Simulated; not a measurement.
# VBr3 (ReO3 type): the equilibrium volume

Aim: the volume at which the pressure of VBr3 (ReO3 type) vanishes. The cell was built by placing the elements on the sites of a structure type; the runs don't test whether it is the stable form.

Method: DFT PBE, scalar-relativistic, plane waves, PAW.

### 1 The structure to begin with

Symmetry: Pm-3m, No. 221, cubic system. The conventional cell has a = 5.200 Å, b = 5.200 Å, c = 5.200 Å, α = 90.00°, β = 90.00°, γ = 90.00°. V (site symmetry m-3m) has 6 Br at 2.60 Å in its first shell of neighbours. Br (site symmetry 4/mmm) is surrounded by 2 V at 2.60 Å.

Coordinates:

```
CELL_PARAMETERS angstrom
5.20000 0.00000 0.00000
0.00000 5.20000 0.00000
0.00000 0.00000 5.20000
ATOMIC_POSITIONS crystal
V 0.00000 0.00000 0.00000
Br 0.50000 0.00000 0.00000
Br 0.00000 0.00000 0.50000
Br 0.00000 0.50000 0.00000
```

Starting moments: V 2.00 μB.

### 2 At the starting volume

File input.yaml:

```yaml
crystal:
  lattice:
    - [5.2, 0.0, 0.0]
    - [0.0, 5.2, 0.0]
    - [0.0, 0.0, 5.2]
  atoms:
    - { symbol: V, position: [0.0, 0.0, 0.0], spin: 2.0 }
    - { symbol: Br, position: [0.5, 0.0, 0.0] }
    - { symbol: Br, position: [0.0, 0.0, 0.5] }
    - { symbol: Br, position: [0.0, 0.5, 0.0] }
basis:
  ecutwfc: 420
  ecutrho_ratio: 4
kpoints:
  mp_grid: { grid: [8, 8, 8] }
hamiltonian:
  xc: pbe
scf:
  occupations: { method: gaussian, width: 0.05 }
output:
  forces: true
  stress: true
  eigenvalues: true
  populations: true
magnetization:
  spin_polarized: true
```

Started as:

```
$ dft run input.yaml --threads 2 --pin off --max-ram 2662MiB --backend cpu --events-out ev --progress --plain --runs-dir out
```

The log of the run:

```text
Warning: RAYON_NUM_THREADS=2 ignored (pool sized by the plan → 2); use --threads N
Engine: dft, aarch64-unknown-linux-gnu
Pseudopotentials: kind: paw
Pseudopotential: V, paw, valence charge 13, recommended cutoff 420 eV (normal), V.paw
Pseudopotential: Br, paw, valence charge 7, recommended cutoff 420 eV (normal), Br.paw
Functional definition: PBE
  parameter kappa = 0.804
  parameter beta = 0.06672455060314922
  exchange = pbe_x(kappa = kappa, mu = beta*pi^2/3)
  correlation = pbe_c(beta = beta)
Crystal: 4 atoms, lattice volume = 140.608 Å³
Basis set: ecut = 420 eV, 2777 PW (Γ), exchange–correlation on 72×72×72 points (8 copies of the dense FFT grid, shifted against one another)
Bands: 22, of which v1, the nominal top of the filled ones, is band 17 counted from 1 (16 counted from 0)
Symmetry: 48 space group operations
Space group: Pm-3m (ITA 221), of the structure as read, at distance tolerance 5.2e-5 Å
Magnetic group: BNS 221.92 (UNI 1594), of the structure as read, at distance tolerance 5.2e-5 Å
k-points: 35 of 512
Non-local potential: V, projectors of the file, l = 0: 3, l = 1: 2, l = 2: 3, l = 3: 1
Non-local potential: Br, projectors of the file, l = 0: 2, l = 1: 2, l = 2: 2
PAW form: soft (Blöchl's): semilocal exchange-correlation on the pseudo side does not see the compensation charge
PAW one-centre angular grid: V, 590 points (default); XC on 64 Gauss nodes
PAW one-centre angular grid: Br, 110 points (default); XC on 64 Gauss nodes
Initial density: superposition of atomic densities (chi_scale 0.1, normalization cell, long waves kept (reshape's long-wave potential 0.01 eV rms))
Starting moments: Σ|m| = 2 μB on 1 of 4 sites
Initial wavefunctions: pseudopotential atomic-orbital guess
Functional: x = pbe(κ = 0.804, μ = 0.2195149727645171), c = pbe(β = 0.06672455060314922)
SCF iter   1: F=—  HF=-11264.061434 eV  |F-HF|=—  |Δ(HF+E_count)|=         —  Δρ=2.12e-2 (↑2.12e-2 ↓6.35e-3)  dr2=1.07e0  dr2_m=1.45e-1  M=2.000 μB ∫|m|=2.456 μB  β_m=0.30  ethr=3.10e-3  ⟨swp⟩=7.2  Hψ=7837  notcnv=0
Mixer restart at iter 1: flushing history
preconditioner: auto → none  [metal: Δε(μ)=0.006 eV  Ē_g=7.223 eV  σ=0.050 eV  W_gap=0.07  n_scr=26 (ndim 8)  ℏωp=16.0 eV  f_vac=0.184  D(μ)=10.00/eV (n_scr^D=92)  sad-step TF]
SCF iter   2: F=—  HF=-11264.255256 eV  |F-HF|=—  |Δ(HF+E_count)|=   1.94e-1  Δρ=1.22e-2 (↑1.22e-2 ↓5.06e-3)  dr2=4.33e-1  dr2_m=5.27e-2  M=2.000 μB ∫|m|=2.416 μB  β_m=0.50  ethr=3.10e-3  ⟨swp⟩=2.0  Hψ=2401  notcnv=0  defer=31
SCF iter   3: F=—  HF=-11264.313953 eV  |F-HF|=—  |Δ(HF+E_count)|=   5.87e-2  Δρ=5.42e-3 (↑5.42e-3 ↓2.02e-3)  dr2=2.18e-2  dr2_m=1.02e-2  M=2.000 μB ∫|m|=2.312 μB  β_m=0.64  ethr=1.27e-3  ⟨swp⟩=2.3  Hψ=2593  notcnv=0  defer=35
SCF iter   4: F=—  HF=-11264.320810 eV  |F-HF|=—  |Δ(HF+E_count)|=   6.86e-3  Δρ=3.33e-3 (↑3.33e-3 ↓9.49e-4)  dr2=1.18e-2  dr2_m=4.09e-3  M=2.000 μB ∫|m|=2.322 μB  β_m=0.75  ethr=6.42e-5  ⟨swp⟩=2.4  Hψ=3579  notcnv=0  defer=35
SCF iter   5: F=—  HF=-11264.328164 eV  |F-HF|=—  |Δ(HF+E_count)|=   7.35e-3  Δρ=2.47e-3 (↑2.47e-3 ↓5.61e-4)  dr2=1.09e-2  dr2_m=1.84e-3  M=2.000 μB ∫|m|=2.261 μB  β_m=0.75  ethr=3.47e-5  ⟨swp⟩=2.0  Hψ=3050  notcnv=0  defer=35
SCF iter   6: F=—  HF=-11264.328215 eV  |F-HF|=—  |Δ(HF+E_count)|=   5.07e-5  Δρ=7.64e-4 (↑7.64e-4 ↓2.47e-4)  dr2=5.91e-4  dr2_m=2.22e-4  M=2.000 μB ∫|m|=2.263 μB  β_m=0.69  ethr=3.20e-5  ⟨swp⟩=2.2  Hψ=2319  notcnv=0  defer=35
SCF iter   7: F=—  HF=-11264.328337 eV  |F-HF|=—  |Δ(HF+E_count)|=   1.23e-4  Δρ=1.49e-4 (↑1.49e-4 ↓9.39e-5)  dr2=1.97e-5  dr2_m=1.12e-5  M=2.000 μB ∫|m|=2.260 μB  β_m=0.85  ethr=1.74e-6  ⟨swp⟩=2.2  Hψ=2616  notcnv=0  defer=35
SCF iter   8: F=—  HF=-11264.328325 eV  |F-HF|=—  |Δ(HF+E_count)|=   1.24e-5  Δρ=4.78e-5 (↑4.78e-5 ↓2.76e-5)  dr2=2.94e-6  dr2_m=7.97e-7  M=2.000 μB ∫|m|=2.259 μB  β_m=0.80  ethr=5.79e-8  ⟨swp⟩=2.0  Hψ=2744  notcnv=0  defer=35
SCF iter   9: F=—  HF=-11264.328324 eV  |F-HF|=—  |Δ(HF+E_count)|=   6.68e-7  Δρ=6.75e-6 (↑6.75e-6 ↓5.68e-6)  dr2=2.26e-7  dr2_m=4.08e-9  M=2.000 μB ∫|m|=2.259 μB  β_m=0.83  ethr=8.64e-9  ⟨swp⟩=2.0  Hψ=2630  notcnv=0  defer=35
SCF iter  10: F=—  HF=-11264.328324 eV  |F-HF|=—  |Δ(HF+E_count)|=   6.25e-8  Δρ=1.25e-6 (↑1.25e-6 ↓1.16e-6)  dr2=9.19e-9  dr2_m=4.03e-10  M=2.000 μB ∫|m|=2.259 μB  β_m=0.87  ethr=6.64e-10  ⟨swp⟩=2.1  Hψ=1984  notcnv=0  defer=35
SCF iter  11: F=-11264.328324 eV  HF=-11264.328324 eV  |F-HF|=1.50e-9  |Δ(HF+E_count)|=   2.21e-9  Δρ=5.92e-7 (↑5.92e-7 ↓2.78e-7)  dr2=1.67e-9  dr2_m=4.19e-11  M=2.000 μB ∫|m|=2.259 μB  ethr=2.70e-11  ⟨swp⟩=5.1  Hψ=5306  notcnv=0
SCF 1 converged in 11 iterations: F = -11264.328324 eV  dr2 = 1.67e-9
the search or the solves at the SCF's close seem to have found levels that the self-consistency loop had missed (the run counts 1). By its estimate they hold under 1e-12 electrons; where the run keeps them, the occupations were computed again with them
SCF converged after 11 iterations
Magnetization: 2.0000 μB (18.0000 up, 16.0000 down)
Absolute magnetization: 2.2566 μB (∫|ρ↑−ρ↓|, with the PAW one-centre terms)
Spin contamination: 0.0767 ħ² per cell (⟨S²⟩ above its minimum at these occupations)
Per-site moments (μB) at R_I (Å): [(1.8800442363293248, 1.0725), (-0.03708353601972594, 1.0725), (-0.03708353601972659, 1.0725), (-0.037083536019726804, 1.0725)]
Free energy (F): -11264.328324 eV
Harris-Foulkes:  -11264.328324 eV  (|F-HF|=1.50e-9)
Internal energy: -11264.315393 eV  (E = F + TS)
E sigma→0 (E₀):  -11264.321859 eV
Entropy (-TS):   -0.012931 eV (-3.233 meV/atom)
Fermi energy:    1.902338 eV
--- Per-component energies (eV) ---
  E_band       = -425.825765
  E_kinetic    = 728.886785
  E_local      = -3054.627056  (includes V_loc(G=0)·N_el)
  E_nonlocal   = 167.863254
  E_hartree    = 1218.054583
  E_xc         = -919.601296
  E_vxc        = -470.156070  (∫ρ·V_xc dr)
  E_paw        = -7853.847436  (= ΣΔE_a)
  E_vpaw       = -233.899913  (= ΣTr[D̂ρ^β])
  E_aug_tail   = 0.000256  (compensation charges beyond the density's cutoff)
  E_ewald      = -1551.044482
  E_smearing   = -0.012931  (= −TS)
  E_closure    = 0.000000  (closes the sum)
  Σ components = -11264.328324   (vs F -11264.328324, Δ=0.00e0)
--- Forces (eV/Å), atoms counted from 1 ---
  atom   1  V     -0.00000000     0.00000000    -0.00000000
  atom   2  Br     0.00000000    -0.00000000     0.00000000
  atom   3  Br     0.00000000     0.00000000     0.00000000
  atom   4  Br     0.00000000     0.00000000    -0.00000000
  max |Σ_I F_I| component: 1.05e-29 eV/Å
--- Stress (GPa, compression-positive) ---
       -2.114177       0.000000       0.000000
        0.000000      -2.114177       0.000000
        0.000000       0.000000      -2.114177
  P = ⅓ Tr σ = -2.1142 GPa (-21.142 kbar)
--- Band table (eV; the first three rows and the last of 70) ---
  k-point 0 ↑: bands = ["-63.6827", "-37.5033", "-37.5033", "-37.5033", "-12.8035", "-12.0484", "-12.0484", "-1.8912", "-1.8912", "-1.8912", "0.5760", "0.5760", "0.5760", "0.8280", "0.8280", "0.8280", "0.9292", "0.9292", "0.9292", "1.8759", "1.8759", "5.1085"]
  k-point 1 ↑: bands = ["-63.6827", "-37.5034", "-37.5033", "-37.5033", "-12.7765", "-12.0647", "-12.0476", "-1.9788", "-1.8615", "-1.8615", "0.3141", "0.3141", "0.5187", "0.5495", "0.7356", "0.7356", "0.9301", "1.2734", "1.2734", "1.8761", "2.1598", "5.4099"]
  k-point 2 ↑: bands = ["-63.6827", "-37.5035", "-37.5033", "-37.5033", "-12.7041", "-12.1111", "-12.0456", "-2.1870", "-1.7801", "-1.7801", "-0.0763", "-0.0763", "0.0864", "0.4871", "0.7304", "0.7304", "0.9324", "1.6347", "1.6347", "1.8766", "2.5076", "6.2737"]
  k-point 34 ↓: bands = ["-61.6894", "-35.5355", "-35.5355", "-35.5355", "-12.2269", "-12.2269", "-12.2269", "-3.5929", "-1.5450", "-1.5450", "-1.2497", "-1.2497", "-1.2497", "1.3950", "1.3950", "1.3950", "4.0482", "4.0482", "4.0482", "5.5657", "5.5657", "7.8468"]
--- Löwdin populations: 4 sites ---
  site symbol       q [e]    m [muB]
     0      V     12.1152     2.1577
     1     Br      7.2552    -0.0583
     2     Br      7.2552    -0.0583
     3     Br      7.2552    -0.0583
  spilling = 0.003509 (of n_electrons = 34.000000)
```

It took 10 s on 2 threads of Arm Neoverse V1, shared host; peak memory 0.48 GiB.

This gives: volume 35.152 Å³/atom, pressure -2.11 GPa, no gap, spin moments in the atoms' spheres V 1.88 μB.

### 3 Next volume: 34.657 Å³/atom

input.yaml: that of step 2 with these lines changed.

```diff
@@ -2,7 +2,7 @@
   lattice:
-    - [5.2, 0.0, 0.0]
-    - [0.0, 5.2, 0.0]
-    - [0.0, 0.0, 5.2]
+    - [5.1754538289, 0.0, 0.0]
+    - [0.0, 5.1754538289, 0.0]
+    - [0.0, 0.0, 5.1754538289]
   atoms:
-    - { symbol: V, position: [0.0, 0.0, 0.0], spin: 2.0 }
+    - { symbol: V, position: [0.0, 0.0, 0.0], spin: 2.07 }
     - { symbol: Br, position: [0.5, 0.0, 0.0] }
```

Started as:

```
$ dft run input.yaml --threads 2 --pin off --max-ram 2662MiB --backend cpu --events-out ev --progress --plain --runs-dir out
```

The log of the run:

```text
Warning: RAYON_NUM_THREADS=2 ignored (pool sized by the plan → 2); use --threads N
[... 9 set-up lines as earlier in the session ...]
Crystal: 4 atoms, lattice volume = 138.626 Å³
Basis set: ecut = 420 eV, 2721 PW (Γ), exchange–correlation on 72×72×72 points (8 copies of the dense FFT grid, shifted against one another)
Bands: 23, of which v1, the nominal top of the filled ones, is band 17 counted from 1 (16 counted from 0)
[... 2 set-up lines as earlier in the session ...]
Magnetic group: BNS 221.92 (UNI 1594), of the structure as read, at distance tolerance 5.2e-5 Å
k-points: 35 of 512
[... 6 set-up lines as earlier in the session ...]
Starting moments: Σ|m| = 2.07 μB on 1 of 4 sites
[... 2 set-up lines as earlier in the session ...]
SCF iter   1: F=—  HF=-11264.071753 eV  |F-HF|=—  |Δ(HF+E_count)|=         —  Δρ=1.97e-2 (↑1.97e-2 ↓6.76e-3)  dr2=1.08e0  dr2_m=1.05e-1  M=2.000 μB ∫|m|=2.435 μB  β_m=0.30  ethr=3.10e-3  ⟨swp⟩=7.0  Hψ=8186  notcnv=0
Mixer restart at iter 1: flushing history
preconditioner: auto → none  [metal: Δε(μ)=0.007 eV  Ē_g=8.048 eV  σ=0.050 eV  W_gap=0.08  n_scr=26 (ndim 8)  ℏωp=16.1 eV  f_vac=0.181  D(μ)=9.90/eV (n_scr^D=92)  sad-step TF]
SCF iter   2: F=—  HF=-11264.275314 eV  |F-HF|=—  |Δ(HF+E_count)|=   2.04e-1  Δρ=1.13e-2 (↑1.13e-2 ↓5.21e-3)  dr2=4.51e-1  dr2_m=3.79e-2  M=2.000 μB ∫|m|=2.396 μB  β_m=0.50  ethr=3.10e-3  ⟨swp⟩=2.0  Hψ=2471  notcnv=0  defer=40
SCF iter   3: F=—  HF=-11264.339046 eV  |F-HF|=—  |Δ(HF+E_count)|=   6.37e-2  Δρ=5.78e-3 (↑5.78e-3 ↓1.95e-3)  dr2=2.58e-2  dr2_m=1.14e-2  M=2.000 μB ∫|m|=2.286 μB  β_m=0.63  ethr=1.33e-3  ⟨swp⟩=2.4  Hψ=2817  notcnv=0  defer=70
SCF iter   4: F=—  HF=-11264.344478 eV  |F-HF|=—  |Δ(HF+E_count)|=   5.43e-3  Δρ=3.33e-3 (↑3.33e-3 ↓1.06e-3)  dr2=1.13e-2  dr2_m=4.15e-3  M=2.000 μB ∫|m|=2.294 μB  β_m=0.76  ethr=7.60e-5  ⟨swp⟩=2.4  Hψ=3652  notcnv=0  defer=70
SCF iter   5: F=—  HF=-11264.352207 eV  |F-HF|=—  |Δ(HF+E_count)|=   7.73e-3  Δρ=2.34e-3 (↑2.34e-3 ↓5.64e-4)  dr2=9.09e-3  dr2_m=1.70e-3  M=2.000 μB ∫|m|=2.243 μB  β_m=0.75  ethr=3.33e-5  ⟨swp⟩=2.2  Hψ=3142  notcnv=0  defer=70
SCF iter   6: F=—  HF=-11264.352075 eV  |F-HF|=—  |Δ(HF+E_count)|=   1.32e-4  Δρ=7.10e-4 (↑7.10e-4 ↓2.57e-4)  dr2=6.13e-4  dr2_m=1.76e-4  M=2.000 μB ∫|m|=2.242 μB  β_m=0.69  ethr=2.67e-5  ⟨swp⟩=2.3  Hψ=2523  notcnv=0  defer=70
SCF iter   7: F=—  HF=-11264.352107 eV  |F-HF|=—  |Δ(HF+E_count)|=   3.15e-5  Δρ=1.12e-4 (↑1.12e-4 ↓9.44e-5)  dr2=1.53e-5  dr2_m=6.45e-6  M=2.000 μB ∫|m|=2.240 μB  β_m=0.84  ethr=1.80e-6  ⟨swp⟩=2.1  Hψ=2574  notcnv=0  defer=70
SCF iter   8: F=—  HF=-11264.352087 eV  |F-HF|=—  |Δ(HF+E_count)|=   2.00e-5  Δρ=5.55e-5 (↑5.55e-5 ↓2.62e-5)  dr2=5.36e-6  dr2_m=6.75e-7  M=2.000 μB ∫|m|=2.239 μB  β_m=0.79  ethr=4.51e-8  ⟨swp⟩=2.0  Hψ=2807  notcnv=0  defer=70
SCF iter   9: F=—  HF=-11264.352085 eV  |F-HF|=—  |Δ(HF+E_count)|=   2.03e-6  Δρ=9.07e-6 (↑9.07e-6 ↓4.32e-6)  dr2=2.57e-7  dr2_m=1.20e-8  M=2.000 μB ∫|m|=2.239 μB  β_m=0.84  ethr=1.58e-8  ⟨swp⟩=2.1  Hψ=2631  notcnv=0  defer=70
SCF iter  10: F=—  HF=-11264.352085 eV  |F-HF|=—  |Δ(HF+E_count)|=   8.96e-8  Δρ=1.57e-6 (↑1.57e-6 ↓9.15e-7)  dr2=8.52e-9  dr2_m=3.68e-10  M=2.000 μB ∫|m|=2.239 μB  β_m=0.88  ethr=7.57e-10  ⟨swp⟩=2.1  Hψ=2022  notcnv=0  defer=70
SCF iter  11: F=-11264.352085 eV  HF=-11264.352085 eV  |F-HF|=3.55e-10  |Δ(HF+E_count)|=   3.36e-9  Δρ=3.19e-7 (↑3.19e-7 ↓1.66e-7)  dr2=4.38e-10  dr2_m=1.71e-11  M=2.000 μB ∫|m|=2.239 μB  ethr=2.51e-11  ⟨swp⟩=5.2  Hψ=5629  notcnv=0
SCF 1 converged in 11 iterations: F = -11264.352085 eV  dr2 = 4.38e-10
SCF converged after 11 iterations
Magnetization: 2.0000 μB (18.0000 up, 16.0000 down)
Absolute magnetization: 2.2365 μB (∫|ρ↑−ρ↓|, with the PAW one-centre terms)
Spin contamination: 0.0729 ħ² per cell (⟨S²⟩ above its minimum at these occupations)
Per-site moments (μB) at R_I (Å): [(1.8650360916885922, 1.067437352210625), (-0.03400154892044356, 1.067437352210625), (-0.034001548920443415, 1.067437352210625), (-0.034001548920444026, 1.067437352210625)]
Free energy (F): -11264.352085 eV
Harris-Foulkes:  -11264.352085 eV  (|F-HF|=3.55e-10)
Internal energy: -11264.339517 eV  (E = F + TS)
E sigma→0 (E₀):  -11264.345801 eV
Entropy (-TS):   -0.012568 eV (-3.142 meV/atom)
Fermi energy:    2.056414 eV
--- Per-component energies (eV) ---
  E_band       = -422.052240
  E_kinetic    = 729.543480
  E_local      = -3044.235443  (includes V_loc(G=0)·N_el)
  E_nonlocal   = 167.905512
  E_hartree    = 1214.598842
  E_xc         = -919.897128
  E_vxc        = -470.550911  (∫ρ·V_xc dr)
  E_paw        = -7853.854254  (= ΣΔE_a)
  E_vpaw       = -233.911708  (= ΣTr[D̂ρ^β])
  E_aug_tail   = 0.000260  (compensation charges beyond the density's cutoff)
  E_ewald      = -1558.400785
  E_smearing   = -0.012568  (= −TS)
  E_closure    = -0.000000  (closes the sum)
  Σ components = -11264.352085   (vs F -11264.352085, Δ=0.00e0)
--- Forces (eV/Å), atoms counted from 1 ---
  atom   1  V     -0.00000000     0.00000000     0.00000000
  atom   2  Br    -0.00000000    -0.00000000    -0.00000000
  atom   3  Br     0.00000000     0.00000000    -0.00000000
  atom   4  Br     0.00000000    -0.00000000     0.00000000
  max |Σ_I F_I| component: 3.65e-30 eV/Å
--- Stress (GPa, compression-positive) ---
       -1.721928       0.000000       0.000000
        0.000000      -1.721928       0.000000
        0.000000       0.000000      -1.721928
  P = ⅓ Tr σ = -1.7219 GPa (-17.219 kbar)
--- Band table (eV; the first three rows and the last of 70) ---
  k-point 0 ↑: bands = ["-63.5283", "-37.3513", "-37.3513", "-37.3513", "-12.7280", "-11.9469", "-11.9469", "-1.8128", "-1.8128", "-1.8128", "0.6859", "0.6859", "0.6859", "0.9509", "0.9509", "0.9509", "1.0617", "1.0617", "1.0617", "2.0277", "2.0277", "5.3191", "7.1462"]
  k-point 1 ↑: bands = ["-63.5283", "-37.3513", "-37.3513", "-37.3513", "-12.7000", "-11.9637", "-11.9461", "-1.9000", "-1.7824", "-1.7824", "0.4228", "0.4228", "0.6346", "0.6584", "0.8548", "0.8548", "1.0627", "1.4111", "1.4111", "2.0279", "2.3172", "5.6219", "7.3137"]
  k-point 2 ↑: bands = ["-63.5283", "-37.3515", "-37.3513", "-37.3513", "-12.6253", "-12.0114", "-11.9440", "-2.1076", "-1.6989", "-1.6989", "0.0245", "0.0245", "0.1901", "0.5935", "0.8486", "0.8486", "1.0651", "1.7816", "1.7816", "2.0284", "2.6736", "6.4907", "7.7731"]
  k-point 34 ↓: bands = ["-61.5470", "-35.3955", "-35.3955", "-35.3955", "-12.1250", "-12.1250", "-12.1250", "-3.5288", "-1.4584", "-1.4584", "-1.1808", "-1.1808", "-1.1808", "1.5308", "1.5308", "1.5308", "4.1958", "4.1958", "4.1958", "5.7692", "5.7692", "7.9379", "8.4979"]
--- Löwdin populations: 4 sites ---
  site symbol       q [e]    m [muB]
     0      V     12.1270     2.1449
     1     Br      7.2509    -0.0542
     2     Br      7.2509    -0.0542
     3     Br      7.2509    -0.0542
  spilling = 0.003538 (of n_electrons = 34.000000)
```

It took 10 s on 2 threads of Arm Neoverse V1, shared host; peak memory 0.49 GiB.

Read off: volume 34.657 Å³/atom, pressure -1.72 GPa, a metal on this mesh, spin moments in the atoms' spheres V 1.87 μB.

(Part 1 of 2 ends here.)
